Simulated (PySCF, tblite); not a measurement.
# FGeHSe: diradical character, part 2 of 3

tblite 0.8.0 and PySCF 2.14.0. Atoms count from 0.

## 10. Diradical character: LC-wPBE/def2-SVP, grid 1, geometry of multiplicity 3

Job settings and geometry (Å):

```
{"job": {"kind": "bs", "xc": "LC-wPBE", "basis": "def2-SVP", "rks": true, "grid": 1}, "charge": 0, "high_spin_multiplicity": 3}
Ge     0.909037     0.594824     0.366996
F      2.155407    -0.245948    -0.543514
Se    -1.185386    -0.448925     0.663256
H     -1.858590     0.109594    -0.532446
```

With the program's defaults for keys left out, this is: LC-wPBE/def2-SVP high-spin, broken-symmetry and restricted single points, gas phase.

Standard output:

```text
high-spin state, multiplicity 3
final grid: 22520 points
cycle   1  E = -4577.5695681788  dE = -1.468e+00  |g| = 5.219e-01  |ddm| = 1.679e+00
cycle   2  E = -4577.5294473131  dE =  4.012e-02  |g| = 6.876e-01  |ddm| = 8.121e-01
cycle   3  E = -4577.6711901026  dE = -1.417e-01  |g| = 5.690e-02  |ddm| = 4.239e-01
cycle   4  E = -4577.6729925600  dE = -1.802e-03  |g| = 2.663e-02  |ddm| = 7.477e-02
cycle   5  E = -4577.6736247374  dE = -6.322e-04  |g| = 9.218e-03  |ddm| = 4.903e-02
cycle   6  E = -4577.6738036815  dE = -1.789e-04  |g| = 4.249e-03  |ddm| = 2.920e-02
cycle   7  E = -4577.6738727686  dE = -6.909e-05  |g| = 2.149e-03  |ddm| = 2.133e-02
cycle   8  E = -4577.6738952863  dE = -2.252e-05  |g| = 1.250e-03  |ddm| = 1.310e-02
cycle   9  E = -4577.6739022923  dE = -7.006e-06  |g| = 5.969e-04  |ddm| = 7.920e-03
cycle  10  E = -4577.6739045481  dE = -2.256e-06  |g| = 2.711e-04  |ddm| = 4.975e-03
cycle  11  E = -4577.6739051006  dE = -5.525e-07  |g| = 1.623e-04  |ddm| = 2.154e-03
cycle  12  E = -4577.6739052849  dE = -1.844e-07  |g| = 1.094e-04  |ddm| = 9.276e-04
cycle  13  E = -4577.6739053600  dE = -7.513e-08  |g| = 5.532e-05  |ddm| = 8.511e-04
cycle  14  E = -4577.6739054824  dE = -1.224e-07  |g| = 2.549e-05  |ddm| = 6.182e-04
cycle  15  E = -4577.6739054856  dE = -3.209e-09  |g| = 1.259e-05  |ddm| = 2.068e-04
converged SCF energy = -4577.6739054856

broken-symmetry state, M_S = 0, start: spins of the second site flipped
final grid: 22520 points
cycle   1  E = -4577.6963318957  dE = -3.841e-02  |g| = 6.361e-02  |ddm| = 3.730e-01
cycle   2  E = -4577.7114518029  dE = -1.512e-02  |g| = 4.169e-02  |ddm| = 2.321e-01
cycle   3  E = -4577.7185809811  dE = -7.129e-03  |g| = 3.369e-02  |ddm| = 1.568e-01
cycle   4  E = -4577.7247651406  dE = -6.184e-03  |g| = 1.856e-02  |ddm| = 2.074e-01
cycle   5  E = -4577.7274952358  dE = -2.730e-03  |g| = 1.342e-02  |ddm| = 1.487e-01
cycle   6  E = -4577.7291643667  dE = -1.669e-03  |g| = 9.188e-03  |ddm| = 1.466e-01
cycle   7  E = -4577.7299741735  dE = -8.098e-04  |g| = 5.029e-03  |ddm| = 1.216e-01
cycle   8  E = -4577.7303019611  dE = -3.278e-04  |g| = 3.217e-03  |ddm| = 8.623e-02
cycle   9  E = -4577.7304224407  dE = -1.205e-04  |g| = 1.474e-03  |ddm| = 6.245e-02
cycle  10  E = -4577.7304492274  dE = -2.679e-05  |g| = 5.701e-04  |ddm| = 3.478e-02
cycle  11  E = -4577.7304517311  dE = -2.504e-06  |g| = 2.616e-04  |ddm| = 6.986e-03
cycle  12  E = -4577.7304525462  dE = -8.151e-07  |g| = 9.262e-05  |ddm| = 5.545e-03
cycle  13  E = -4577.7304525376  dE =  8.593e-09  |g| = 5.198e-05  |ddm| = 3.774e-04
converged SCF energy = -4577.7304525376

<S^2> high spin = 2.0143, broken symmetry = 0.0000
E(HS) - E(BS) = 12410.64 cm-1
J_noodleman = -12410.64 cm-1
J_unprojected = -6205.32 cm-1
J_yamaguchi = -6161.19 cm-1

restricted closed-shell singlet
final grid: 22520 points
cycle   1  E = -4577.7286258742  dE = -5.858e-03  |g| = 9.713e-02  |ddm| = 3.351e-01
cycle   2  E = -4577.7293609669  dE = -7.351e-04  |g| = 9.081e-02  |ddm| = 1.655e-01
cycle   3  E = -4577.7303977835  dE = -1.037e-03  |g| = 1.113e-02  |ddm| = 6.288e-02
cycle   4  E = -4577.7304338334  dE = -3.605e-05  |g| = 4.738e-03  |ddm| = 1.373e-02
cycle   5  E = -4577.7304477085  dE = -1.388e-05  |g| = 2.154e-03  |ddm| = 9.017e-03
cycle   6  E = -4577.7304518096  dE = -4.101e-06  |g| = 5.672e-04  |ddm| = 6.695e-03
cycle   7  E = -4577.7304523241  dE = -5.145e-07  |g| = 3.212e-04  |ddm| = 1.788e-03
cycle   8  E = -4577.7304525046  dE = -1.805e-07  |g| = 1.202e-04  |ddm| = 1.468e-03
cycle   9  E = -4577.7304525445  dE = -3.998e-08  |g| = 4.023e-05  |ddm| = 8.176e-04
cycle  10  E = -4577.7304525481  dE = -3.535e-09  |g| = 1.460e-05  |ddm| = 2.414e-04
converged SCF energy = -4577.7304525481
```

Run time: 22 s. Hardware: 1 thread of Arm Neoverse N1, shared host; peak memory 0.38 GiB.

The broken-symmetry state collapsed to a closed shell, so its J has no meaning.

Key values:

```tsv
quantity	value
closed shell less high spin	-35.5 kcal/mol
```

## 11. Diradical character: CASSCF and SC-NEVPT2/LANL2DZ (2,2), geometry of multiplicity 3

Job settings and geometry (Å):

```
{"job": {"kind": "cas", "basis": "LANL2DZ", "active": "magnetic", "x2c": false, "conv": 0.003}, "charge": 0, "high_spin_multiplicity": 3}
Ge     0.909037     0.594824     0.366996
F      2.155407    -0.245948    -0.543514
Se    -1.185386    -0.448925     0.663256
H     -1.858590     0.109594    -0.532446
```

With the program's defaults for keys left out, this is: CASSCF and SC-NEVPT2/LANL2DZ spin states, gas phase.

Standard output:

```text
start orbitals: natural orbitals of the high-spin HF determinant (converged)
active space: 2 electrons in 2 orbitals, 9 closed; orbitals optimised for multiplicities 3 1
macro   0  E = -112.6692880730  dE =  0.000e+00  |g| = 8.396e-02
macro   1  E = -112.6708766604  dE = -1.589e-03  |g| = 2.560e-02
macro   2  E = -112.6712795873  dE = -4.029e-04  |g| = 1.279e-02
macro   3  E = -112.6713570898  dE = -7.750e-05  |g| = 8.547e-03
macro   4  E = -112.6713749475  dE = -1.786e-05  |g| = 5.205e-03
macro   5  E = -112.6713779424  dE = -2.995e-06  |g| = 1.416e-03
CASSCF converged, mean energy = -112.6713779424
2S+1 = 3  root 0  E(CAS) = -112.65016424  E(NEVPT2) = -112.83889999  occupations 1.000 1.000
2S+1 = 1  root 0  E(CAS) = -112.69259164  E(NEVPT2) = -112.88435869  occupations 1.940 0.060
2S+1 = 1  root 1  E(CAS) = -112.56211718  E(NEVPT2) = -112.77615791  occupations 1.009 0.991
2S+1 = 1  root 2  E(CAS) = -112.43356825  E(NEVPT2) = -112.64861364  occupations 1.940 0.060
D(spin-spin) = -0.1402 cm-1, E/D = 0.183
```

Wall time 0.9 s (1 thread of Arm Neoverse N1, shared host); peak memory 0.38 GiB.

Key values:

```tsv
quantity	value
low less high spin (NEVPT2)	-28.5 kcal/mol
diradical index y0	0.06
```

## 12. Diradical character (FGeHSe (quintet)): CASSCF and SC-NEVPT2/def2-SVP (4,4), other SCF options, geometry of multiplicity 3

Job settings and geometry (Å):

```
{"job": {"kind": "cas", "basis": "def2-SVP", "active": "magnetic", "max": 8, "scf": {"max_cycle": 69}, "max_cycle": 30}, "charge": 0, "high_spin_multiplicity": 5}
Ge     0.909037     0.594824     0.366996
F      2.155407    -0.245948    -0.543514
Se    -1.185386    -0.448925     0.663256
H     -1.858590     0.109594    -0.532446
```

Method: CASSCF and SC-NEVPT2/def2-SVP spin states, gas phase.

Standard output:

```text
start orbitals: natural orbitals of the high-spin HF determinant (converged)
active space: 4 electrons in 4 orbitals, 36 closed; orbitals optimised for multiplicities 5 3 1
macro   0  E = -4574.5052751823  dE =  0.000e+00  |g| = 3.613e-01
macro   1  E = -4574.5235923185  dE = -1.832e-02  |g| = 1.713e-01
macro   2  E = -4574.5253587059  dE = -1.766e-03  |g| = 6.039e-02
macro   3  E = -4574.5257481005  dE = -3.894e-04  |g| = 1.746e-02
macro   4  E = -4574.5258459992  dE = -9.790e-05  |g| = 9.365e-03
macro   5  E = -4574.5259024104  dE = -5.641e-05  |g| = 7.373e-03
macro   6  E = -4574.5259290178  dE = -2.661e-05  |g| = 6.511e-03
macro   7  E = -4574.5259412054  dE = -1.219e-05  |g| = 3.421e-03
macro   8  E = -4574.5259440574  dE = -2.852e-06  |g| = 1.585e-03
macro   9  E = -4574.5259446614  dE = -6.041e-07  |g| = 7.746e-04
macro  10  E = -4574.5259448646  dE = -2.032e-07  |g| = 4.537e-04
macro  11  E = -4574.5259450426  dE = -1.780e-07  |g| = 4.425e-04
macro  12  E = -4574.5259451989  dE = -1.563e-07  |g| = 4.528e-04
macro  13  E = -4574.5259453179  dE = -1.189e-07  |g| = 2.898e-04
macro  14  E = -4574.5259453817  dE = -6.388e-08  |g| = 1.728e-04
CASSCF converged, mean energy = -4574.5259453817
2S+1 = 5  root 0  E(CAS) = -4574.37557403  E(NEVPT2) = -4574.98654564  occupations 1.000 1.000 1.000 1.000
2S+1 = 3  root 0  E(CAS) = -4574.57491672  E(NEVPT2) = -4575.19143329  occupations 1.994 1.000 1.000 0.006
2S+1 = 1  root 0  E(CAS) = -4574.62734539  E(NEVPT2) = -4575.25258118  occupations 1.995 1.924 0.071 0.010
D(spin-spin) = -0.0602 cm-1, E/D = 0.087
```

It took 5.3 s on 1 thread of Arm Neoverse N1, shared host; peak memory 0.38 GiB.

Diagnosis: the input is at fault (high-spin multiplicity too high), so its values are no properties of the molecule.

## 13. Diradical character: CASSCF and SC-NEVPT2/def2-SVP (2,2), geometry of multiplicity 1

Job settings and geometry (Å):

```
{"job": {"kind": "cas", "basis": "def2-SVP", "active": "magnetic"}, "charge": 0, "high_spin_multiplicity": 3}
Ge     1.093140     0.329647     0.802769
F      1.398098    -0.040377    -0.893498
Se    -1.268062     0.028276     0.738109
H     -1.202708    -0.308001    -0.693088
```

Method: CASSCF and SC-NEVPT2/def2-SVP spin states, gas phase.

Standard output:

```text
start orbitals: natural orbitals of the high-spin HF determinant (converged)
active space: 2 electrons in 2 orbitals, 37 closed; orbitals optimised for multiplicities 3 1
macro   0  E = -4574.6045657983  dE =  0.000e+00  |g| = 1.088e-01
macro   1  E = -4574.6068078932  dE = -2.242e-03  |g| = 4.374e-02
macro   2  E = -4574.6073877108  dE = -5.798e-04  |g| = 2.788e-02
macro   3  E = -4574.6075007601  dE = -1.130e-04  |g| = 1.172e-02
macro   4  E = -4574.6075340803  dE = -3.332e-05  |g| = 3.728e-03
macro   5  E = -4574.6075379925  dE = -3.912e-06  |g| = 1.915e-03
macro   6  E = -4574.6075387628  dE = -7.702e-07  |g| = 7.548e-04
macro   7  E = -4574.6075388493  dE = -8.650e-08  |g| = 3.825e-04
macro   8  E = -4574.6075388637  dE = -1.442e-08  |g| = 1.214e-04
CASSCF converged, mean energy = -4574.6075388637
2S+1 = 3  root 0  E(CAS) = -4574.56131809  E(NEVPT2) = -4575.17488587  occupations 1.000 1.000
2S+1 = 1  root 0  E(CAS) = -4574.65375964  E(NEVPT2) = -4575.27579927  occupations 1.950 0.050
2S+1 = 1  root 1  E(CAS) = -4574.45022626  E(NEVPT2) = -4575.11797513  occupations 1.000 1.000
2S+1 = 1  root 2  E(CAS) = -4574.29792157  E(NEVPT2) = -4574.95785849  occupations 1.950 0.050
D(spin-spin) = -0.2040 cm-1, E/D = 0.152
D(spin-orbit) = -1.0359 cm-1, D(total) = -0.8873 cm-1, E/D = 0.097
```

It took 5.7 s on 1 thread of Arm Neoverse N1, shared host; peak memory 0.38 GiB.

From this job:

```tsv
quantity	value
low less high spin (NEVPT2)	-63.3 kcal/mol
diradical index y0	0.05
zero-field D	-0.887 cm⁻¹
```

## 14. Diradical character: CASSCF and SC-NEVPT2/def2-SVP (4,4), geometry of multiplicity 1

Job settings and geometry (Å):

```
{"job": {"kind": "cas", "basis": "def2-SVP", "active": "natural", "max": 4, "thr": 0.006, "orbitals": "high"}, "charge": 0, "high_spin_multiplicity": 3}
Ge     1.093140     0.329647     0.802769
F      1.398098    -0.040377    -0.893498
Se    -1.268062     0.028276     0.738109
H     -1.202708    -0.308001    -0.693088
```

With the program's defaults for keys left out, this is: CASSCF and SC-NEVPT2/def2-SVP spin states, gas phase.

Standard output:

```text
start orbitals: natural orbitals of the high-spin HF determinant (converged)
active space: 4 electrons in 4 orbitals, 36 closed; orbitals optimised for multiplicities 3
macro   0  E = -4574.5745331215  dE =  0.000e+00  |g| = 2.897e-02
macro   1  E = -4574.5762236651  dE = -1.691e-03  |g| = 1.725e-02
macro   2  E = -4574.5766711989  dE = -4.475e-04  |g| = 2.710e-02
macro   3  E = -4574.5773607820  dE = -6.896e-04  |g| = 5.182e-03
macro   4  E = -4574.5773954735  dE = -3.469e-05  |g| = 2.734e-03
macro   5  E = -4574.5774144788  dE = -1.901e-05  |g| = 1.625e-03
macro   6  E = -4574.5774174179  dE = -2.939e-06  |g| = 1.427e-03
macro   7  E = -4574.5774194060  dE = -1.988e-06  |g| = 1.004e-03
macro   8  E = -4574.5774198241  dE = -4.181e-07  |g| = 6.247e-04
macro   9  E = -4574.5774201470  dE = -3.228e-07  |g| = 4.020e-04
macro  10  E = -4574.5774203335  dE = -1.865e-07  |g| = 3.025e-04
macro  11  E = -4574.5774204087  dE = -7.525e-08  |g| = 1.934e-04
CASSCF converged, mean energy = -4574.5774204087
2S+1 = 3  root 0  E(CAS) = -4574.57742041  E(NEVPT2) = -4575.17866167  occupations 1.970 1.001 1.000 0.029
2S+1 = 3  root 1  E(CAS) = -4574.40158925  E(NEVPT2) = -4575.02758145  occupations 1.792 1.076 1.000 0.133
2S+1 = 1  root 0  E(CAS) = -4574.65923493  E(NEVPT2) = -4575.27423754  occupations 1.981 1.947 0.048 0.024
2S+1 = 1  root 1  E(CAS) = -4574.51192556  E(NEVPT2) = -4575.13240841  occupations 1.966 1.001 1.000 0.033
2S+1 = 1  root 2  E(CAS) = -4574.34571610  E(NEVPT2) = -4574.97188968  occupations 1.968 1.909 0.113 0.011
D(spin-spin) = -0.1606 cm-1, E/D = 0.275
D(spin-orbit) = -3.1188 cm-1, D(total) = -2.9725 cm-1, E/D = 0.103
```

Wall time 4 s (1 thread of Arm Neoverse N1, shared host); peak memory 0.38 GiB.

J and the spin gap of this run are not to be taken as properties: the orbitals were optimised for multiplicity 3 alone, so the other state lies too high.

## 15. Diradical character: HF/def2-SVP, geometry of multiplicity 1

Job settings and geometry (Å):

```
{"job": {"kind": "bs", "xc": "HF", "basis": "def2-SVP", "rks": true, "grid": 1}, "charge": 0, "high_spin_multiplicity": 3}
Ge     1.093140     0.329647     0.802769
F      1.398098    -0.040377    -0.893498
Se    -1.268062     0.028276     0.738109
H     -1.202708    -0.308001    -0.693088
```

Level: HF/def2-SVP high-spin, broken-symmetry and restricted single points, gas phase.

Standard output:

```text
high-spin state, multiplicity 3
final grid: 43088 points
cycle   1  E = -4574.4801135272  dE = -1.566e+00  |g| = 3.981e-01  |ddm| = 1.671e+00
cycle   2  E = -4574.5371403922  dE = -5.703e-02  |g| = 2.818e-01  |ddm| = 5.543e-01
cycle   3  E = -4574.5640004217  dE = -2.686e-02  |g| = 3.995e-02  |ddm| = 1.888e-01
cycle   4  E = -4574.5669030365  dE = -2.903e-03  |g| = 1.616e-02  |ddm| = 1.066e-01
cycle   5  E = -4574.5676413220  dE = -7.383e-04  |g| = 8.007e-03  |ddm| = 5.650e-02
cycle   6  E = -4574.5678973818  dE = -2.561e-04  |g| = 5.278e-03  |ddm| = 3.439e-02
cycle   7  E = -4574.5680143890  dE = -1.170e-04  |g| = 3.274e-03  |ddm| = 2.516e-02
cycle   8  E = -4574.5680778005  dE = -6.341e-05  |g| = 1.764e-03  |ddm| = 2.433e-02
cycle   9  E = -4574.5680968039  dE = -1.900e-05  |g| = 5.939e-04  |ddm| = 1.725e-02
cycle  10  E = -4574.5680983787  dE = -1.575e-06  |g| = 2.006e-04  |ddm| = 4.963e-03
cycle  11  E = -4574.5680984847  dE = -1.061e-07  |g| = 9.221e-05  |ddm| = 8.391e-04
cycle  12  E = -4574.5680985031  dE = -1.835e-08  |g| = 5.251e-05  |ddm| = 3.287e-04
cycle  13  E = -4574.5680985088  dE = -5.698e-09  |g| = 1.978e-05  |ddm| = 1.779e-04
converged SCF energy = -4574.5680985088

broken-symmetry state, M_S = 0, start: spins of the second site flipped
final grid: 22520 points
cycle   1  E = -4574.6064717019  dE = -6.015e-02  |g| = 7.469e-02  |ddm| = 4.159e-01
cycle   2  E = -4574.6258315449  dE = -1.936e-02  |g| = 4.706e-02  |ddm| = 2.273e-01
cycle   3  E = -4574.6377021746  dE = -1.187e-02  |g| = 2.928e-02  |ddm| = 2.392e-01
cycle   4  E = -4574.6413233995  dE = -3.621e-03  |g| = 2.043e-02  |ddm| = 1.233e-01
cycle   5  E = -4574.6446868079  dE = -3.363e-03  |g| = 1.086e-02  |ddm| = 1.865e-01
cycle   6  E = -4574.6459776723  dE = -1.291e-03  |g| = 6.001e-03  |ddm| = 1.379e-01
cycle   7  E = -4574.6464454797  dE = -4.678e-04  |g| = 3.273e-03  |ddm| = 9.337e-02
cycle   8  E = -4574.6466251268  dE = -1.796e-04  |g| = 1.591e-03  |ddm| = 7.116e-02
cycle   9  E = -4574.6466711994  dE = -4.607e-05  |g| = 6.030e-04  |ddm| = 4.752e-02
cycle  10  E = -4574.6466739846  dE = -2.785e-06  |g| = 2.571e-04  |ddm| = 1.324e-02
cycle  11  E = -4574.6466741379  dE = -1.534e-07  |g| = 1.218e-04  |ddm| = 1.080e-03
cycle  12  E = -4574.6466741711  dE = -3.319e-08  |g| = 6.344e-05  |ddm| = 8.836e-04
cycle  13  E = -4574.6466741853  dE = -1.420e-08  |g| = 3.027e-05  |ddm| = 2.585e-04
cycle  14  E = -4574.6466741894  dE = -4.035e-09  |g| = 1.200e-05  |ddm| = 2.019e-04
converged SCF energy = -4574.6466741894

<S^2> high spin = 2.0200, broken symmetry = 0.0000
E(HS) - E(BS) = 17245.37 cm-1
J_noodleman = -17245.37 cm-1
J_unprojected = -8622.68 cm-1
J_yamaguchi = -8537.48 cm-1

restricted closed-shell singlet
final grid: 22520 points
cycle   1  E = -4574.6454419206  dE = -6.564e-03  |g| = 4.694e-02  |ddm| = 2.457e-01
cycle   2  E = -4574.6463569566  dE = -9.150e-04  |g| = 2.410e-02  |ddm| = 8.536e-02
cycle   3  E = -4574.6465539385  dE = -1.970e-04  |g| = 8.799e-03  |ddm| = 2.635e-02
cycle   4  E = -4574.6466644703  dE = -1.105e-04  |g| = 2.436e-03  |ddm| = 3.199e-02
cycle   5  E = -4574.6466728794  dE = -8.409e-06  |g| = 9.370e-04  |ddm| = 9.019e-03
cycle   6  E = -4574.6466741010  dE = -1.222e-06  |g| = 2.836e-04  |ddm| = 4.196e-03
cycle   7  E = -4574.6466741788  dE = -7.778e-08  |g| = 1.096e-04  |ddm| = 9.265e-04
cycle   8  E = -4574.6466741897  dE = -1.097e-08  |g| = 1.709e-05  |ddm| = 3.981e-04
cycle   9  E = -4574.6466741900  dE = -2.510e-10  |g| = 4.457e-06  |ddm| = 4.866e-05
converged SCF energy = -4574.6466741900
```

It took 3.2 s on 1 thread of Arm Neoverse N1, shared host; peak memory 0.38 GiB.

The broken-symmetry state collapsed to a closed shell, so its J has no meaning.

Key values:

```tsv
quantity	value
closed shell less high spin	-49.3 kcal/mol
```

## 16. Diradical character: M06-2X/def2-SVP, geometry of multiplicity 1

Job settings and geometry (Å):

```
{"job": {"kind": "bs", "xc": "M06-2X", "basis": "def2-SVP", "rks": true, "grid": 2}, "charge": 0, "high_spin_multiplicity": 3}
Ge     1.093140     0.329647     0.802769
F      1.398098    -0.040377    -0.893498
Se    -1.268062     0.028276     0.738109
H     -1.202708    -0.308001    -0.693088
```

Level: M06-2X/def2-SVP high-spin, broken-symmetry and restricted single points, gas phase.

Standard output:

```text
high-spin state, multiplicity 3
final grid: 43088 points
cycle   1  E = -4578.3254497005  dE = -1.064e-02  |g| = 5.725e-02  |ddm| = 2.356e-01
cycle   2  E = -4578.3258979041  dE = -4.482e-04  |g| = 5.760e-02  |ddm| = 9.921e-02
cycle   3  E = -4578.3270990123  dE = -1.201e-03  |g| = 9.715e-03  |ddm| = 4.372e-02
cycle   4  E = -4578.3271388537  dE = -3.984e-05  |g| = 3.102e-03  |ddm| = 8.796e-03
cycle   5  E = -4578.3271474247  dE = -8.571e-06  |g| = 1.219e-03  |ddm| = 5.764e-03
cycle   6  E = -4578.3271488283  dE = -1.404e-06  |g| = 4.402e-04  |ddm| = 2.155e-03
cycle   7  E = -4578.3271491434  dE = -3.151e-07  |g| = 1.324e-04  |ddm| = 1.255e-03
cycle   8  E = -4578.3271491773  dE = -3.393e-08  |g| = 6.144e-05  |ddm| = 4.072e-04
cycle   9  E = -4578.3271491818  dE = -4.482e-09  |g| = 2.717e-05  |ddm| = 1.464e-04
converged SCF energy = -4578.3271491818

broken-symmetry state, M_S = 0, start: spins of the second site flipped
final grid: 43088 points
cycle   1  E = -4578.3928857519  dE = -7.884e-02  |g| = 6.926e-02  |ddm| = 6.492e-01
cycle   2  E = -4578.4103460005  dE = -1.746e-02  |g| = 4.807e-02  |ddm| = 2.980e-01
cycle   3  E = -4578.4151634100  dE = -4.817e-03  |g| = 3.080e-02  |ddm| = 1.269e-01
cycle   4  E = -4578.4196271346  dE = -4.464e-03  |g| = 1.574e-02  |ddm| = 1.742e-01
cycle   5  E = -4578.4211809806  dE = -1.554e-03  |g| = 1.090e-02  |ddm| = 1.084e-01
cycle   6  E = -4578.4219214830  dE = -7.405e-04  |g| = 6.859e-03  |ddm| = 8.799e-02
cycle   7  E = -4578.4221644582  dE = -2.430e-04  |g| = 4.137e-03  |ddm| = 5.079e-02
cycle   8  E = -4578.4222563084  dE = -9.185e-05  |g| = 2.347e-03  |ddm| = 3.362e-02
cycle   9  E = -4578.4222868869  dE = -3.058e-05  |g| = 8.827e-04  |ddm| = 2.615e-02
cycle  10  E = -4578.4222891287  dE = -2.242e-06  |g| = 2.839e-04  |ddm| = 5.836e-03
cycle  11  E = -4578.4222893978  dE = -2.691e-07  |g| = 8.171e-05  |ddm| = 2.304e-03
cycle  12  E = -4578.4222894097  dE = -1.190e-08  |g| = 3.262e-05  |ddm| = 3.756e-04
cycle  13  E = -4578.4222894132  dE = -3.499e-09  |g| = 1.257e-05  |ddm| = 1.890e-04
converged SCF energy = -4578.4222894132

<S^2> high spin = 2.0075, broken symmetry = 0.0000
E(HS) - E(BS) = 20880.87 cm-1
J_noodleman = -20880.87 cm-1
J_unprojected = -10440.43 cm-1
J_yamaguchi = -10401.61 cm-1

restricted closed-shell singlet
final grid: 43088 points
cycle   1  E = -4578.4204807785  dE = -4.649e-03  |g| = 8.436e-02  |ddm| = 3.085e-01
cycle   2  E = -4578.4207530645  dE = -2.723e-04  |g| = 8.548e-02  |ddm| = 2.107e-01
cycle   3  E = -4578.4222775619  dE = -1.524e-03  |g| = 4.736e-03  |ddm| = 9.486e-02
cycle   4  E = -4578.4222865047  dE = -8.943e-06  |g| = 2.336e-03  |ddm| = 7.571e-03
cycle   5  E = -4578.4222890439  dE = -2.539e-06  |g| = 8.207e-04  |ddm| = 4.604e-03
cycle   6  E = -4578.4222893751  dE = -3.312e-07  |g| = 3.599e-04  |ddm| = 1.923e-03
cycle   7  E = -4578.4222894109  dE = -3.588e-08  |g| = 6.700e-05  |ddm| = 4.994e-04
cycle   8  E = -4578.4222894139  dE = -2.947e-09  |g| = 2.686e-05  |ddm| = 1.956e-04
converged SCF energy = -4578.4222894139
```

Wall time 20 s (1 thread of Arm Neoverse N1, shared host); peak memory 0.39 GiB.

The broken-symmetry state collapsed to a closed shell, so its J has no meaning.

From this job:

```tsv
quantity	value
closed shell less high spin	-59.7 kcal/mol
```

(Continued in part 3 of 3.)
